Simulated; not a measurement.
# LaP (Pm-3m): compression over a wide range

Computed with an electronic-structure code (DFT PBE, scalar-relativistic, plane waves, PAW, unless a step's input says otherwise).

## Step 1: The starting structure

The structure is cubic, space group Pm-3m (No. 221). The conventional cell has a = 3.642 Å, b = 3.642 Å, c = 3.642 Å, α = 90.00°, β = 90.00°, γ = 90.00°. Around La (site symmetry m-3m) lie 8 P at 3.15 Å. P (site symmetry m-3m) is surrounded by 8 La at 3.15 Å.

As a file:

```cif
data_structure
_symmetry_space_group_name_H-M 'Pm-3m'
_symmetry_Int_Tables_number 221
_cell_length_a 3.6420
_cell_length_b 3.6420
_cell_length_c 3.6420
_cell_angle_alpha 90.000
_cell_angle_beta 90.000
_cell_angle_gamma 90.000
_cell_volume 48.31
loop_
_atom_site_label
_atom_site_type_symbol
_atom_site_symmetry_multiplicity
_atom_site_Wyckoff_symbol
_atom_site_fract_x
_atom_site_fract_y
_atom_site_fract_z
_atom_site_occupancy
La1 La 1 a 0.00000 0.00000 0.00000 1
P1 P 1 b 0.50000 0.50000 0.50000 1
```

This cell comes from an earlier session at PBE: 24.154 Å³/atom at -0.04 GPa, on a 10×10×10 mesh.

## Step 2: Volume × 0.96

Contents of input.yaml:

```yaml
crystal:
  lattice:
    - [3.5927990476, 0.0, 0.0]
    - [0.0, 3.5927990476, 0.0]
    - [0.0, 0.0, 3.5927990476]
  atoms:
    - { symbol: La, position: [0.0, 0.0, 0.0] }
    - { symbol: P, position: [0.5, 0.5, 0.5] }
basis:
  ecutwfc: 420
  ecutrho_ratio: 4
kpoints:
  mp_grid: { grid: [10, 10, 10] }
hamiltonian:
  xc: pbe
scf:
  occupations: { method: gaussian, width: 0.05 }
output:
  forces: true
  stress: true
  eigenvalues: true
```

Command:

```
dft run input.yaml --threads 1 --pin off --max-ram 2560MiB --backend cpu --events-out ev --progress --plain --runs-dir out
```

What time and memory should one allow on 1 thread of Arm Neoverse V1, shared host?

About 2.2 s, with a peak of 0.32 GiB.
